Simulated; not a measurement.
**Sb3Pt: from a guess to a relaxed structure**

Aim: relax a trial structure of Sb3Pt and see where it ends.

Computed with an electronic-structure code (DFT PBE, scalar-relativistic, plane waves, PAW, unless a step's input says otherwise).

**1. The system as given**

The structure is cubic, space group Fm-3m (No. 225). The conventional cell has a = 8.173 Å, b = 8.173 Å, c = 8.173 Å, α = 90.00°, β = 90.00°, γ = 90.00°. Around Sb (site symmetry m-3m) lie 8 Sb at 3.54 Å. Around Sb (site symmetry -43m) lie 4 Sb at 3.54 Å and 4 Pt at 3.54 Å. Pt (site symmetry m-3m) has 8 Sb at 3.54 Å as nearest neighbours.

Coordinates:

```
Sb Pt
1.0
     0.00000    4.08659    4.08659
     4.08659    0.00000    4.08659
     4.08659    4.08659    0.00000
Sb Pt
3 1
Cartesian
  4.0866 4.0866 4.0866
  2.0433 2.0433 2.0433
  6.1299 6.1299 6.1299
  0.0000 0.0000 0.0000
```

The cell is invented: species swapped into a database cell of LaMg3 (Fm-3m, No. 225), with Pt on the La sites and Sb on the Mg sites. The dimensions are guesses.

**2. The guess as it stands, on a coarse mesh**

input.yaml

```yaml
crystal:
  lattice:
    - [0.0, 4.08659459, 4.08659459]
    - [4.08659459, 0.0, 4.08659459]
    - [4.08659459, 4.08659459, 0.0]
  atoms:
    - { symbol: Sb, position: [0.5, 0.5, 0.5] }
    - { symbol: Sb, position: [0.25, 0.25, 0.25] }
    - { symbol: Sb, position: [0.75, 0.75, 0.75] }
    - { symbol: Pt, position: [0.0, 0.0, 0.0] }
basis:
  ecutwfc: 420
kpoints:
  mp_grid: { grid: [4, 4, 4] }
hamiltonian:
  xc: pbe
scf:
  occupations: { method: gaussian, width: 0.1 }
  lower_state_search: "off"
output:
  forces: true
  stress: true
  eigenvalues: true
```

The run is started by

```sh
> dft run input.yaml --threads 1 --pin off --max-ram 2048MiB --backend cpu --events-out ev --progress --plain --runs-dir out
```

The log of the run (excerpt; [...] marks lines left out):

```text
[...]
SCF converged after 6 iterations
Free energy (F): -31973.175869 eV
[...]
E sigma→0 (E₀):  -31973.170526 eV
Entropy (-TS):   -0.010686 eV (-2.671 meV/atom)
Fermi energy:    7.868069 eV
[...]
--- Forces (eV/Å), atoms counted from 1 ---
  atom   1  Sb     0.00000000     0.00000000     0.00000000
  atom   2  Sb     0.00000000    -0.00000000     0.00000000
  atom   3  Sb    -0.00000000     0.00000000    -0.00000000
  atom   4  Pt    -0.00000000     0.00000000    -0.00000000
[...]
--- Stress (GPa, compression-positive) ---
      -12.676666      -0.000000       0.000000
        0.000000     -12.676666      -0.000000
       -0.000000       0.000000     -12.676666
  P = ⅓ Tr σ = -12.6767 GPa (-126.767 kbar)
--- Band table (eV; the first three rows and the last of 8) ---
[...]
```

It took 1.6 s on 1 thread of Intel Xeon Platinum 8488C (Sapphire Rapids), shared host; peak memory 0.52 GiB.

The probe gives pressure -12.7 GPa, largest force 0.00 eV/Å, gap on this mesh none (metal). A cheap, loose relaxation comes first.

**3. Rough relaxation on the coarse mesh**

Edit input.yaml of step 2 so:

```diff
@@ -23 +23,6 @@
   eigenvalues: true
+relax:
+  adjacent_minimum: "off"
+  f_tol: 0.04
+  max_steps: 70
+  cell: { stress_tol: 0.4 }
```

The run is started by

```sh
> dft run input.yaml --threads 1 --pin off --max-ram 2048MiB --backend cpu --events-out ev --progress --plain --runs-dir out
```

The log of the run:

```text
Warning: RAYON_NUM_THREADS=1 ignored (pool sized by the plan → 1); use --threads N
Engine: dft, x86_64-unknown-linux-gnu
Pseudopotentials: kind: paw
Pseudopotential: Sb, paw, valence charge 15, recommended cutoff 420 eV (normal), Sb.paw
Pseudopotential: Pt, paw, valence charge 18, recommended cutoff 420 eV (normal), Pt.paw
Functional definition: PBE
  parameter kappa = 0.804
  parameter beta = 0.06672455060314922
  exchange = pbe_x(kappa = kappa, mu = beta*pi^2/3)
  correlation = pbe_c(beta = beta)
Crystal: 4 atoms, lattice volume = 136.494 Å³
Basis set: ecut = 420 eV, 2685 PW (Γ), exchange–correlation on 80×80×80 points (8 copies of the dense FFT grid, shifted against one another)
Bands: 38, of which v1, the nominal top of the filled ones, is band 32 counted from 1 (31 counted from 0)
Symmetry: 48 space group operations
Space group: Fm-3m (ITA 225), of the structure as read, at distance tolerance 5.1e-5 Å
k-points: 8 of 64
Non-local potential: Sb, projectors of the file, l = 0: 2, l = 1: 2, l = 2: 2, l = 3: 2
Non-local potential: Pt, projectors of the file, l = 0: 3, l = 1: 2, l = 2: 2, l = 3: 1
PAW form: soft (Blöchl's): semilocal exchange-correlation on the pseudo side does not see the compensation charge
PAW one-centre angular grid: Sb, 590 points (default); XC on 64 Gauss nodes
PAW one-centre angular grid: Pt, 590 points (default); XC on 64 Gauss nodes
Initial density: superposition of atomic densities (neutral atoms: chi_scale 0, normalization atom), corrected by the library's trained network
Initial wavefunctions: pseudopotential atomic-orbital guess
Functional: x = pbe(κ = 0.804, μ = 0.2195149727645171), c = pbe(β = 0.06672455060314922)
SCF iter   1: F=—  HF=-31973.177437 eV  |F-HF|=—  |Δ(HF+E_count)|=         —  Δρ=2.58e-3  dr2=1.88e-2  ethr=1.77e-3  ⟨swp⟩=7.1  Hψ=1206  notcnv=0
preconditioner: auto → Kerker (q_TF=auto, 2.398 Å⁻¹)  [metal: Δε(μ)=0.046 eV  Ē_g=5.525 eV  σ=0.100 eV  W_gap=0.24  n_scr=26 (ndim 8)  ℏωp=15.9 eV  f_vac=0.000  D(μ)=2.15/eV (n_scr^D=14)]
SCF iter   2: F=—  HF=-31973.176860 eV  |F-HF|=—  |Δ(HF+E_count)|=   5.77e-4  Δρ=1.60e-3  dr2=8.18e-3  ethr=2.99e-5  ⟨swp⟩=1.9  Hψ=395  notcnv=0
preconditioner: auto → Resta (q_TF=auto, 2.398 Å⁻¹)  ε∞=9.3  [insulator: Δε(μ)=0.159 eV  Ē_g=5.515 eV  σ=0.100 eV  W_gap=0.51  n_scr=26 (ndim 8)  ℏωp=15.9 eV  f_vac=0.000  D(μ)=2.15/eV (n_scr^D=14)  ε∞_Penn≈9.3]
SCF iter   3: F=—  HF=-31973.175832 eV  |F-HF|=—  |Δ(HF+E_count)|=   1.03e-3  Δρ=2.48e-4  dr2=1.11e-4  ethr=1.30e-5  ⟨swp⟩=1.6  Hψ=306  notcnv=0
SCF iter   4: F=—  HF=-31973.175861 eV  |F-HF|=—  |Δ(HF+E_count)|=   2.93e-5  Δρ=9.32e-5  dr2=1.18e-5  ethr=1.76e-7  ⟨swp⟩=2.0  Hψ=397  notcnv=0
SCF iter   5: F=—  HF=-31973.175869 eV  |F-HF|=—  |Δ(HF+E_count)|=   7.60e-6  Δρ=2.07e-5  dr2=6.25e-7  ethr=1.88e-8  ⟨swp⟩=2.0  Hψ=370  notcnv=0
SCF iter   6: F=-31973.175869 eV  HF=-31973.175869 eV  |F-HF|=2.47e-9  |Δ(HF+E_count)|=   3.47e-7  Δρ=3.51e-6  dr2=2.10e-8  ethr=1.59e-10  ⟨swp⟩=8.8  Hψ=1323  notcnv=0
SCF 1 converged in 6 iterations: F = -31973.175869 eV  dr2 = 2.10e-8
relax step   1: F+E_penalty+E_count = -31973.17586897 eV  Δ(F+E_penalty+E_count) = +0.000e0 eV  max|allowed force component| = 4.048e-18 eV/Å  Δτ_max = 0.0000 Å  P = -12.677 GPa  Ω = 136.494 Å³  (6 SCF iters, dr2 threshold 1.00e-7 eV, accepted)
Crystal: 4 atoms, lattice volume = 117.489 Å³
Basis set: ecut = 420 eV, 2277 PW (Γ), exchange–correlation on 80×80×80 points (8 copies of the dense FFT grid, shifted against one another)
Initial density: handed on by an earlier stage of this run
Initial wavefunctions: those handed on with the density
iter 1 solved again at ethr=4.88e-4 eV; its pass at ethr=3.10e-3 eV (dr2=3.08e-1 eV) is discarded
SCF iter   1: F=—  HF=-31974.654870 eV  |F-HF|=—  |Δ(HF+E_count)|=         —  Δρ=1.12e-2  dr2=3.07e-1  ethr=4.88e-4  ⟨swp⟩=1.0  Hψ=1721  notcnv=0
preconditioner: auto → Resta (q_TF=auto, 2.459 Å⁻¹)  ε∞=8.9  [insulator: Δε(μ)=0.188 eV  Ē_g=6.096 eV  σ=0.100 eV  W_gap=0.74  n_scr=26 (ndim 8)  ℏωp=17.1 eV  f_vac=0.000  D(μ)=1.63/eV (n_scr^D=8)  ε∞_Penn≈8.9]
SCF iter   2: F=—  HF=-31974.625865 eV  |F-HF|=—  |Δ(HF+E_count)|=   2.90e-2  Δρ=4.97e-3  dr2=6.54e-2  ethr=4.87e-4  ⟨swp⟩=1.4  Hψ=307  notcnv=0
SCF iter   3: F=—  HF=-31974.618598 eV  |F-HF|=—  |Δ(HF+E_count)|=   7.27e-3  Δρ=7.97e-4  dr2=1.23e-3  ethr=1.04e-4  ⟨swp⟩=2.0  Hψ=322  notcnv=0
SCF iter   4: F=—  HF=-31974.618641 eV  |F-HF|=—  |Δ(HF+E_count)|=   4.28e-5  Δρ=1.10e-4  dr2=1.17e-5  ethr=1.95e-6  ⟨swp⟩=1.8  Hψ=378  notcnv=0
SCF iter   5: F=—  HF=-31974.618631 eV  |F-HF|=—  |Δ(HF+E_count)|=   1.05e-5  Δρ=2.47e-5  dr2=1.05e-6  ethr=1.85e-8  ⟨swp⟩=2.1  Hψ=431  notcnv=0
SCF iter   6: F=-31974.618631 eV  HF=-31974.618631 eV  |F-HF|=1.29e-8  |Δ(HF+E_count)|=   1.20e-7  Δρ=6.46e-6  dr2=4.30e-8  ethr=6.35e-10  ⟨swp⟩=7.8  Hψ=1292  notcnv=0
SCF 2 converged in 6 iterations: F = -31974.618631 eV  dr2 = 4.30e-8
relax step   2: F+E_penalty+E_count = -31974.61863073 eV  Δ(F+E_penalty+E_count) = -1.443e0 eV  max|allowed force component| = 7.517e-17 eV/Å  Δτ_max = 0.0000 Å  P = -11.023 GPa  Ω = 117.489 Å³  energy of the carried Pulay correction = +3.354e-3 eV  (6 SCF iters, dr2 threshold 4.00e-7 eV, accepted)
Crystal: 4 atoms, lattice volume = 100.336 Å³
Basis set: ecut = 420 eV, 1917 PW (Γ), exchange–correlation on 80×80×80 points (8 copies of the dense FFT grid, shifted against one another)
iter 1 solved again at ethr=5.77e-4 eV; its pass at ethr=3.10e-3 eV (dr2=3.63e-1 eV) is discarded
SCF iter   1: F=—  HF=-31975.575857 eV  |F-HF|=—  |Δ(HF+E_count)|=         —  Δρ=1.32e-2  dr2=3.64e-1  ethr=5.77e-4  ⟨swp⟩=1.0  Hψ=1632  notcnv=0
preconditioner: auto → Resta (q_TF=auto, 2.525 Å⁻¹)  ε∞=8.3  [insulator: Δε(μ)=0.252 eV  Ē_g=6.875 eV  σ=0.100 eV  W_gap=0.87  n_scr=26 (ndim 8)  ℏωp=18.5 eV  f_vac=0.000  D(μ)=1.94/eV (n_scr^D=14)  ε∞_Penn≈8.3]
SCF iter   2: F=—  HF=-31975.537764 eV  |F-HF|=—  |Δ(HF+E_count)|=   3.81e-2  Δρ=6.00e-3  dr2=8.03e-2  ethr=5.77e-4  ⟨swp⟩=1.4  Hψ=307  notcnv=0
SCF iter   3: F=—  HF=-31975.528108 eV  |F-HF|=—  |Δ(HF+E_count)|=   9.66e-3  Δρ=9.54e-4  dr2=1.03e-3  ethr=1.27e-4  ⟨swp⟩=2.0  Hψ=334  notcnv=0
SCF iter   4: F=—  HF=-31975.528091 eV  |F-HF|=—  |Δ(HF+E_count)|=   1.77e-5  Δρ=1.21e-4  dr2=9.52e-6  ethr=1.63e-6  ⟨swp⟩=2.1  Hψ=602  notcnv=0
SCF iter   5: F=—  HF=-31975.528091 eV  |F-HF|=—  |Δ(HF+E_count)|=   2.64e-7  Δρ=3.50e-5  dr2=1.37e-6  ethr=1.51e-8  ⟨swp⟩=2.0  Hψ=549  notcnv=0
SCF iter   6: F=-31975.528091 eV  HF=-31975.528091 eV  |F-HF|=2.28e-9  |Δ(HF+E_count)|=   3.37e-7  Δρ=8.39e-6  dr2=6.67e-8  ethr=6.35e-10  ⟨swp⟩=8.6  Hψ=1375  notcnv=0
SCF 3 converged in 6 iterations: F = -31975.528091 eV  dr2 = 6.67e-8
relax step   3: F+E_penalty+E_count = -31975.52809056 eV  Δ(F+E_penalty+E_count) = -9.095e-1 eV  max|allowed force component| = 8.674e-17 eV/Å  Δτ_max = 0.0000 Å  P = -4.735 GPa  Ω = 100.336 Å³  energy of the carried Pulay correction = +6.845e-3 eV  (6 SCF iters, dr2 threshold 4.00e-7 eV, accepted)
Crystal: 4 atoms, lattice volume = 90.430 Å³
Basis set: ecut = 420 eV, 1807 PW (Γ), exchange–correlation on 80×80×80 points (8 copies of the dense FFT grid, shifted against one another)
iter 1 solved again at ethr=2.49e-4 eV; its pass at ethr=3.10e-3 eV (dr2=1.57e-1 eV) is discarded
SCF iter   1: F=—  HF=-31975.613726 eV  |F-HF|=—  |Δ(HF+E_count)|=         —  Δρ=9.15e-3  dr2=1.58e-1  ethr=2.49e-4  ⟨swp⟩=1.0  Hψ=1509  notcnv=0
preconditioner: auto → Kerker (q_TF=auto, 2.569 Å⁻¹)  [metal: Δε(μ)=0.117 eV  Ē_g=7.469 eV  σ=0.100 eV  W_gap=0.48  n_scr=26 (ndim 8)  ℏωp=19.5 eV  f_vac=0.000  D(μ)=3.38/eV (n_scr^D=26)]
SCF iter   2: F=—  HF=-31975.597498 eV  |F-HF|=—  |Δ(HF+E_count)|=   1.62e-2  Δρ=4.54e-3  dr2=4.17e-2  ethr=2.49e-4  ⟨swp⟩=1.1  Hψ=305  notcnv=0
preconditioner: auto → Resta (q_TF=auto, 2.569 Å⁻¹)  ε∞=7.8  [insulator: Δε(μ)=0.139 eV  Ē_g=7.491 eV  σ=0.100 eV  W_gap=0.54  n_scr=26 (ndim 8)  ℏωp=19.5 eV  f_vac=0.000  D(μ)=3.04/eV (n_scr^D=14)  ε∞_Penn≈7.8]
SCF iter   3: F=—  HF=-31975.592118 eV  |F-HF|=—  |Δ(HF+E_count)|=   5.38e-3  Δρ=7.05e-4  dr2=5.44e-4  ethr=6.63e-5  ⟨swp⟩=2.0  Hψ=334  notcnv=0
SCF iter   4: F=—  HF=-31975.592065 eV  |F-HF|=—  |Δ(HF+E_count)|=   5.31e-5  Δρ=1.13e-4  dr2=1.22e-5  ethr=8.64e-7  ⟨swp⟩=2.0  Hψ=548  notcnv=0
SCF iter   5: F=—  HF=-31975.592077 eV  |F-HF|=—  |Δ(HF+E_count)|=   1.15e-5  Δρ=3.19e-5  dr2=9.87e-7  ethr=1.94e-8  ⟨swp⟩=2.0  Hψ=547  notcnv=0
SCF iter   6: F=-31975.592076 eV  HF=-31975.592076 eV  |F-HF|=2.16e-8  |Δ(HF+E_count)|=   3.87e-7  Δρ=7.53e-6  dr2=5.31e-8  ethr=6.35e-10  ⟨swp⟩=7.1  Hψ=1261  notcnv=0
SCF 4 converged in 6 iterations: F = -31975.592076 eV  dr2 = 5.31e-8
relax step   4: F+E_penalty+E_count = -31975.59207613 eV  Δ(F+E_penalty+E_count) = -6.399e-2 eV  max|allowed force component| = 4.163e-17 eV/Å  Δτ_max = 0.0000 Å  P = +3.555 GPa  Ω = 90.430 Å³  energy of the carried Pulay correction = +9.102e-3 eV  (6 SCF iters, dr2 threshold 4.00e-7 eV, accepted)
Crystal: 4 atoms, lattice volume = 94.139 Å³
Basis set: ecut = 420 eV, 1837 PW (Γ), exchange–correlation on 80×80×80 points (8 copies of the dense FFT grid, shifted against one another)
iter 1 solved again at ethr=4.11e-5 eV; its pass at ethr=3.10e-3 eV (dr2=2.59e-2 eV) is discarded
SCF iter   1: F=—  HF=-31975.632940 eV  |F-HF|=—  |Δ(HF+E_count)|=         —  Δρ=3.59e-3  dr2=2.62e-2  ethr=4.11e-5  ⟨swp⟩=1.0  Hψ=1444  notcnv=0
preconditioner: auto → Kerker (q_TF=auto, 2.552 Å⁻¹)  [metal: Δε(μ)=0.149 eV  Ē_g=7.307 eV  σ=0.100 eV  W_gap=0.48  n_scr=26 (ndim 8)  ℏωp=19.1 eV  f_vac=0.000  D(μ)=1.96/eV (n_scr^D=14)]
SCF iter   2: F=—  HF=-31975.630214 eV  |F-HF|=—  |Δ(HF+E_count)|=   2.73e-3  Δρ=1.80e-3  dr2=7.09e-3  ethr=4.11e-5  ⟨swp⟩=1.1  Hψ=305  notcnv=0
SCF iter   3: F=—  HF=-31975.629276 eV  |F-HF|=—  |Δ(HF+E_count)|=   9.37e-4  Δρ=3.08e-4  dr2=1.16e-4  ethr=1.13e-5  ⟨swp⟩=2.0  Hψ=334  notcnv=0
SCF iter   4: F=—  HF=-31975.629268 eV  |F-HF|=—  |Δ(HF+E_count)|=   7.79e-6  Δρ=6.06e-5  dr2=6.44e-6  ethr=1.84e-7  ⟨swp⟩=2.0  Hψ=548  notcnv=0
SCF iter   5: F=—  HF=-31975.629267 eV  |F-HF|=—  |Δ(HF+E_count)|=   8.65e-7  Δρ=1.87e-5  dr2=4.34e-7  ethr=1.02e-8  ⟨swp⟩=2.4  Hψ=427  notcnv=0
SCF iter   6: F=-31975.629267 eV  HF=-31975.629267 eV  |F-HF|=1.10e-8  |Δ(HF+E_count)|=   1.51e-7  Δρ=5.90e-6  dr2=3.29e-8  ethr=6.35e-10  ⟨swp⟩=6.2  Hψ=1165  notcnv=0
SCF 5 converged in 6 iterations: F = -31975.629267 eV  dr2 = 3.29e-8
relax step   5: F+E_penalty+E_count = -31975.62926733 eV  Δ(F+E_penalty+E_count) = -3.719e-2 eV  max|allowed force component| = 7.633e-17 eV/Å  Δτ_max = 0.0000 Å  P = -0.134 GPa  Ω = 94.139 Å³  energy of the carried Pulay correction = +8.234e-3 eV  (6 SCF iters, dr2 threshold 4.00e-7 eV, accepted)
Basis set: ecut = 420 eV, 1837 PW (Γ), exchange–correlation on 72×72×72 points (8 copies of the dense FFT grid, shifted against one another)
Initial wavefunctions: pseudopotential atomic-orbital guess (no wavefunctions were taken with the density)
iter 1 solved again at ethr=8.13e-8 eV; its pass at ethr=3.10e-3 eV (dr2=5.12e-5 eV) is discarded
SCF iter   1: F=—  HF=-31975.622715 eV  |F-HF|=—  |Δ(HF+E_count)|=         —  Δρ=4.23e-4  dr2=2.13e-5  ethr=8.13e-8  ⟨swp⟩=3.2  Hψ=2007  notcnv=0
preconditioner: auto → Kerker (q_TF=auto, 2.552 Å⁻¹)  [metal: Δε(μ)=0.057 eV  Ē_g=7.293 eV  σ=0.100 eV  W_gap=0.30  n_scr=26 (ndim 8)  ℏωp=19.1 eV  f_vac=0.000  D(μ)=2.08/eV (n_scr^D=14)]
SCF iter   2: F=—  HF=-31975.622752 eV  |F-HF|=—  |Δ(HF+E_count)|=   3.69e-5  Δρ=2.21e-4  dr2=5.66e-6  ethr=3.38e-8  ⟨swp⟩=3.0  Hψ=559  notcnv=0
SCF iter   3: F=—  HF=-31975.622766 eV  |F-HF|=—  |Δ(HF+E_count)|=   1.38e-5  Δρ=1.37e-5  dr2=5.96e-8  ethr=8.98e-9  ⟨swp⟩=2.0  Hψ=559  notcnv=0
SCF iter   4: F=—  HF=-31975.622766 eV  |F-HF|=—  |Δ(HF+E_count)|=   8.90e-8  Δρ=2.51e-6  dr2=6.16e-9  ethr=9.46e-11  ⟨swp⟩=2.0  Hψ=407  notcnv=0
iter 5 did not close the SCF: its close was put off for the readings that it lacked (scf_convergence_deferred on its scf_iter line)
SCF iter   5: F=-31975.622766 eV  HF=-31975.622766 eV  |F-HF|=3.57e-10  |Δ(HF+E_count)|=  6.33e-10  Δρ=6.66e-7  dr2=5.39e-10  ethr=9.77e-12  ⟨swp⟩=2.9  Hψ=571  notcnv=0
SCF iter   6: F=-31975.622766 eV  HF=-31975.622766 eV  |F-HF|=1.46e-11  |Δ(HF+E_count)|=  1.89e-10  Δρ=1.72e-7  dr2=2.45e-11  ethr=1.00e-12  ⟨swp⟩=1.6  Hψ=877  notcnv=0
SCF 6 converged in 6 iterations: F = -31975.622766 eV  dr2 = 2.45e-11
relax step   6: F+E_penalty+E_count = -31975.62276578 eV  Δ(F+E_penalty+E_count) = +6.502e-3 eV  max|allowed force component| = 8.558e-17 eV/Å  Δτ_max = 0.0000 Å  P = -0.165 GPa  Ω = 94.139 Å³  stress off target by 1.65e-1 GPa  SCF on the basis re-selected at this cell (its energy is not comparable with the rows above)  (6 SCF iters)
basis re-selected at this cell: Δ(F+E_penalty+E_count) = +6.502e-3 eV, ΔP = -0.031 GPa vs the last step (what re-selecting the basis moved, of the pressure what is left beyond the Pulay correction that the steps carried, after the strain that the cell walked since its last selection, with what the two solves' SCF thresholds leave and, on support functions, any second-order correction that the steps lacked; it is no measure of the basis error at this ecutwfc). The dense FFT grid was sized anew with the basis: this SCF ran on 36×36×36 points, the steps before it on 40×40×40, so part of this shift can come from that change (see relax.cell in the input reference). This SCF's stress stands 1.65e-1 GPa from its target on what of the cell is left free (relax.cell.stress_tol is 4.00e-1 GPa) and its largest allowed force component is 8.56e-17 eV/Å (relax.f_tol is 4.00e-2 eV/Å): within both
SCF converged after 6 iterations
Free energy (F): -31975.622766 eV
Harris-Foulkes:  -31975.622766 eV  (|F-HF|=1.46e-11)
Internal energy: -31975.612363 eV  (E = F + TS)
E sigma→0 (E₀):  -31975.617564 eV
Entropy (-TS):   -0.010403 eV (-2.601 meV/atom)
Fermi energy:    13.842466 eV
--- Per-component energies (eV) ---
  E_band       = -631.564568
  E_kinetic    = 1258.427849
  E_local      = -6062.209685  (includes V_loc(G=0)·N_el)
  E_nonlocal   = 1286.119381
  E_hartree    = 2623.359160
  E_xc         = -677.461206
  E_vxc        = -591.858647  (∫ρ·V_xc dr)
  E_paw        = -23178.354803  (= ΣΔE_a)
  E_vpaw       = -1768.761732  (= ΣTr[D̂ρ^β])
  E_aug_tail   = 0.000193  (compensation charges beyond the density's cutoff)
  E_ewald      = -7225.493252
  E_smearing   = -0.010403  (= −TS)
  E_closure    = 0.000000  (closes the sum)
  Σ components = -31975.622766   (vs F -31975.622766, Δ=0.00e0)
--- Forces (eV/Å), atoms counted from 1 ---
  atom   1  Sb     0.00000000     0.00000000    -0.00000000
  atom   2  Sb    -0.00000000     0.00000000     0.00000000
  atom   3  Sb     0.00000000    -0.00000000    -0.00000000
  atom   4  Pt    -0.00000000     0.00000000     0.00000000
  max |Σ_I F_I| component: 9.25e-18 eV/Å
--- Stress (GPa, compression-positive) ---
       -0.165142      -0.000000      -0.000000
       -0.000000      -0.165142       0.000000
       -0.000000       0.000000      -0.165142
  P = ⅓ Tr σ = -0.1651 GPa (-1.651 kbar)
--- Band table (eV; the first three rows and the last of 8) ---
  k-point 0: bands = ["-83.9537", "-38.1905", "-38.1905", "-38.1905", "-15.6949", "-15.6949", "-15.6706", "-15.6706", "-15.6706", "-15.6693", "-15.6693", "-15.6693", "-15.6348", "-15.6348", "-15.4805", "-15.4805", "-15.4805", "-15.4777", "-15.4777", "0.7618", "6.1800", "7.7249", "9.3824", "9.3824", "9.3824", "11.2045", "11.2045", "11.2344", "11.2344", "11.2344", "13.8899", "13.8899", "13.8899", "14.3343", "14.3343", "14.3343", "14.9219", "19.0495"]
  k-point 1: bands = ["-83.9537", "-38.1906", "-38.1905", "-38.1905", "-15.6847", "-15.6847", "-15.6805", "-15.6802", "-15.6802", "-15.6627", "-15.6627", "-15.6553", "-15.6427", "-15.6427", "-15.4851", "-15.4811", "-15.4811", "-15.4758", "-15.4758", "1.2848", "5.0722", "6.7032", "9.2584", "9.2584", "10.3983", "10.5841", "10.5841", "11.1963", "12.4046", "12.4046", "12.7017", "12.7017", "13.1172", "15.4263", "15.4263", "15.4784", "18.2824", "20.3595"]
  k-point 2: bands = ["-83.9537", "-38.1906", "-38.1905", "-38.1905", "-15.6857", "-15.6857", "-15.6734", "-15.6639", "-15.6639", "-15.6611", "-15.6611", "-15.6599", "-15.6599", "-15.6595", "-15.4884", "-15.4839", "-15.4839", "-15.4720", "-15.4720", "2.4396", "3.3214", "6.3015", "9.0387", "9.0387", "9.8059", "11.1161", "11.1161", "11.4972", "11.4972", "12.3482", "12.8554", "12.8554", "14.4900", "15.3274", "17.4276", "17.4276", "18.3658", "18.3658"]
  k-point 7: bands = ["-83.9537", "-38.1906", "-38.1906", "-38.1906", "-15.6855", "-15.6820", "-15.6820", "-15.6706", "-15.6706", "-15.6684", "-15.6671", "-15.6541", "-15.6467", "-15.6467", "-15.4848", "-15.4829", "-15.4822", "-15.4822", "-15.4682", "3.6393", "3.8342", "3.8342", "7.3224", "10.1349", "10.1349", "10.9998", "11.1390", "11.5597", "12.0637", "12.4743", "12.4743", "13.6198", "15.3601", "16.5779", "16.8286", "16.8286", "18.8737", "20.1300"]
--- Relaxed structure (5 steps of the walk, 5 accepted, 1 SCFs on fresh bases) ---
  F+E_penalty+E_count = -31975.62276578 eV   max|allowed force component| = 8.558e-17 eV/Å   (the final SCF, on the basis selected at the relaxed cell)
  cell:  # Å, volume = 94.1387 Å³
    - [-9.203517550271257e-34, 3.6105996297808427, 3.6105996297808427]
    - [3.6105996297808427, 1.041366840808396e-33, 3.6105996297808427]
    - [3.6105996297808427, 3.6105996297808427, -8.343671703866528e-34]
  atoms:
    - { symbol: Sb, position: [0.49999999999999994, 0.49999999999999994, 0.49999999999999994] }
    - { symbol: Sb, position: [0.24999999999999997, 0.24999999999999997, 0.24999999999999997] }
    - { symbol: Sb, position: [0.7499999999999999, 0.7499999999999999, 0.7499999999999999] }
    - { symbol: Pt, position: [3.0808405944065406e-34, -2.447558210804514e-34, -1.982689323079973e-34] }
```

Run time: 10 s. Hardware: 1 thread of Intel Xeon Platinum 8488C (Sapphire Rapids), shared host; peak memory 0.54 GiB.

Step by step:

| step | energy from step 1 (eV/cell) | largest force component (eV/Å) | pressure (GPa) | volume (Å³) |
| --- | --- | --- | --- | --- |
| 1 | 0.0000 | 0.0000 | -12.68 | 136.49 |
| 2 | -1.4428 | 0.0000 | -11.02 | 117.49 |
| 3 | -2.3522 | 0.0000 | -4.74 | 100.34 |
| 4 | -2.4162 | 0.0000 | 3.55 | 90.43 |
| 5 | -2.4534 | 0.0000 | -0.13 | 94.14 |
| 6 | -2.4469 | 0.0000 | -0.17 | 94.14 |

Step 1 is the start. Step 6 repeats the geometry before it on a plane-wave basis chosen anew for that cell, so its energy need not be comparable with the rows above.

Lengths and angles in the start's conventional setting:

|  | before | after | change |
| --- | --- | --- | --- |
| a (Å) | 8.173 | 7.221 | -11.6 % |
| b (Å) | 8.173 | 7.221 | -11.6 % |
| c (Å) | 8.173 | 7.221 | -11.6 % |
| volume (Å³/atom) | 34.12 | 23.53 | -31.0 % |
| shortest distance (Å) | 3.539 | 3.127 | -11.6 % |
| space group (0.01 Å) | Fm-3m | Fm-3m | same |

The run keeps the 48 symmetry operations of the start, so it could not have lowered the symmetry.

(Continued in part 2 of 2.)
